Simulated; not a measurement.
# Sm3F2: a trial structure relaxed, part 4 of 4

Aim: relax a trial structure of Sm3F2 and see where it ends.

DFT PBE, scalar-relativistic, plane waves, PAW; 4f electrons in the core of a trivalent norm-conserving potential. The steps go on from the part before.

### Step 5. The same system, input altered

File input.yaml:

```yaml
crystal:
  lattice:
    - [5.3705150206, 0.0, 0.0]
    - [0.0, 5.3705150206, 0.0]
    - [0.0, 0.0, 4.8913067216]
  atoms:
    - { symbol: Sm, position: [0.5, 0.0, 0.5] }
    - { symbol: Sm, position: [0.0, 0.5, 0.5] }
    - { symbol: Sm, position: [0.5, 0.5, 0.5] }
    - { symbol: F, position: [0.0, 0.0, 0.2644575008] }
    - { symbol: F, position: [0.0, 0.0, 0.7355424992] }
basis:
  ecutwfc: 690
kpoints:
  mp_grid: { grid: [8, 8, 8] }
hamiltonian:
  xc: pbe
  pseudopotentials:
    kind: paw
    paw: { Sm: "pseudopotentials/pbe/nc/lanthanide_3plus/Sm.nc.paw" }
scf:
  occupations: { method: gaussian, width: 0.1 }
  max_iter: 1
output:
  forces: true
  eigenvalues: true
  stress: true
```

Launch:

```sh
> dft run input.yaml --threads 1 --pin off --max-ram 2560MiB --backend cpu --events-out ev --progress --plain --runs-dir out
```

The log of the run:

```text
Warning: RAYON_NUM_THREADS=1 ignored (pool sized by the plan → 1); use --threads N
Sm: read from a norm-conserving record beside PAW files; such a site has no one-centre terms, and under a hybrid no exact exchange with its core (scaled_semilocal), whatever hamiltonian.pseudopotentials.frozen_core_exchange says
Engine: dft, x86_64-unknown-linux-gnu
Pseudopotentials: kind: paw
Pseudopotential: Sm, nc, valence charge 11, recommended cutoff 680.284656 eV (normal), <dir>
Pseudopotential: F, paw, valence charge 7, recommended cutoff 420 eV (normal), F.paw
Functional definition: PBE
  parameter kappa = 0.804
  parameter beta = 0.06672455060314922
  exchange = pbe_x(kappa = kappa, mu = beta*pi^2/3)
  correlation = pbe_c(beta = beta)
Crystal: 5 atoms, lattice volume = 141.077 Å³
Basis set: ecut = 690 eV, 5849 PW (Γ), exchange–correlation on 96×96×90 points (8 copies of the dense FFT grid, shifted against one another)
Bands: 29, of which v1, the nominal top of the filled ones, is band 24 counted from 1 (23 counted from 0)
Symmetry: 16 space group operations
Space group: P4/mmm (ITA 123), of the structure as read, at distance tolerance 5.2e-5 Å
k-points: 75 of 512
Non-local potential: Sm, projectors of the file, l = 0: 2, l = 1: 2, l = 2: 2, l = 3: 1
Non-local potential: F, projectors of the file, l = 0: 2, l = 1: 2, l = 2: 1
PAW form: soft (Blöchl's): semilocal exchange-correlation on the pseudo side does not see the compensation charge
PAW one-centre angular grid: F, 110 points (default); XC on 64 Gauss nodes
Initial density: superposition of atomic densities (chi_scale 0.1, normalization cell, long waves kept (reshape's long-wave potential 0.22 eV rms))
Initial wavefunctions: pseudopotential atomic-orbital guess
Functional: x = pbe(κ = 0.804, μ = 0.2195149727645171), c = pbe(β = 0.06672455060314922)
SCF iter   1: F=—  HF=-4986.829125 eV  |F-HF|=—  |Δ(HF+E_count)|=         —  Δρ=5.67e-1  dr2=9.16e2  ethr=3.10e-3  ⟨swp⟩=7.5  Hψ=28128  notcnv=0
preconditioner: auto → Kerker (q_TF=auto, 2.272 Å⁻¹)  [metal: Δε(μ)=0.008 eV  Ē_g=5.911 eV  σ=0.100 eV  W_gap=0.04  n_scr=26 (ndim 8)  ℏωp=15.0 eV  f_vac=0.000  D(μ)=6.69/eV (n_scr^D=72)]
Error: did not converge after 1 iterations: dr2 = 9.16e2 (threshold 1.00e-7), under the density mixer `msr1`, which `scf.mixing.algorithm: auto` chose by the deck's other keys (type `scf.mixing.algorithm: msr1` to keep it); raise `scf.max_iter`, which need not help a stalled SCF, or adjust the mixing (`scf.mixing`) or, under a smearing, its width (`scf.occupations.width`, in either direction: another width is another result); this SCF holds its density and magnetisation to the symmetry operations that it keeps, and cannot end on a state that breaks one of them: if the state sought breaks one, re-run with `crystal.symmetry.detect: false`, without `crystal.symmetry.time_reversal: true`, on a non-collinear deck whose state breaks time reversal, with `crystal.symmetry.time_reversal: false` beside it (there exact exchange or a DFT+U term alone can polarise the run; a magnetic state wants starting moments), where the deck allows it (that run may end on another state, and need not converge either); this run sums exchange and correlation on more points than the dense box has (`basis.xc_grid`), where a deck that converges on the dense box may not converge: try another level (where the key is left out runs that use forces, runs that use the stress, dielectric runs by a finite field, finite-displacement phonons, runs of phonons.displacement_patterns under a GGA or a meta-GGA, phonons by method: dfpt, dielectric runs by the response, runs on support functions, runs on PAW files under a meta-GGA or a hybrid on one, runs at kind: all_electron or under a hybrid on a GGA, runs under a text's formulas of a gradient, and runs on PAW files that evaluate rPW86 or Becke's exchange or LYP's correlation can take a finer level, which can go by the root key accuracy; a number is taken as typed), or, where it is served, `1`, the dense box, on which forces and the stress change with where the atoms sit on the grid; a lower level also moves a field's Born charges, by the response (dielectric, § Limitations, in the input reference) or by a finite field; under a meta-GGA, try another mixer (`scf.mixing.algorithm: anderson` or `broyden`); mind that the stability of the state on which such a run converges can go unchecked at the default of `scf.lower_state_search`; see `basis.xc_grid`, Limitations — the other mixer that `auto` picks from is left to try (`scf.mixing.algorithm: broyden`); it can need more iterations, either can converge an SCF that the other leaves open, and the two can end on different states; the input reference at `scf.mixing.algorithm` says more, and from which start to try it
```

Run time: 28 s. Hardware: 1 thread of Intel Xeon at 2.50GHz (Skylake/Cascade Lake), shared host; peak memory 0.67 GiB.

Residual by cycle in both runs. The quantity is the density residual dr2, in eV.

| cycle | this run | step 4 |
| --- | --- | --- |
| 1 | 916 | 899 |
| 2 | - | 97.2 |
| 3 | - | 20 |
| 4 | - | 2.41 |
| 5 | - | 0.394 |
| 6 | - | 0.103 |
| 8 | - | 0.0154 |
| 9 | - | 0.00139 |
| 10 | - | 1.8e-5 |
| 11 | - | 3.3e-6 |
| 12 | - | 2.0e-7 |
| 13 | - | 1.6e-8 |

### Step 6. Reading the log

No self-consistency after 1 cycle. The density residual dr2 stood at 916 eV (threshold 1.0e-7). Its numbers are not properties of the system.

Look at the input: scf.max_iter is 1. The limit on iterations ended the loop before it was done.

Remedy: delete scf.max_iter (the default then holds).

### Step 7. Outcome

What follows sums up all 4 parts. Changes of volume or cell count from the first structure of part 1.

| quantity | value |
| --- | --- |
| symmetry at the end (tolerance 0.05 Å) | space group P4/mmm (No. 123) |
| conventional cell | a = 5.371 Å, b = 5.371 Å, c = 4.891 Å, α = 90.00°, β = 90.00°, γ = 90.00° |
| volume | 28.22 Å³/atom |
| energy over the elements (uncorrected; H, N, O, F and Cl as molecules) | -0.46 eV/atom |
| gap on the mesh | none (metal) |

**Reading.** The space group P4/mmm (No. 123) is kept, and the volume per atom grows by 11.2 % from the first guess. A negative formation energy is needed for stability but isn't enough; other structures and compounds were not set against it here. No finished test with a distortion of lower symmetry is shown, so the end may be a saddle point. The runs treat Sm without spin-orbit coupling. Spin polarisation is off in the runs that give these values; a magnetic solution could lie lower. Where forces pass 15 eV/Å atoms stand far too close, the PAW spheres overlap strongly and those numbers are rough. The lanthanide's 4f electrons sit in the core of its potential, so it is trivalent by construction and shows no f bands or moments.

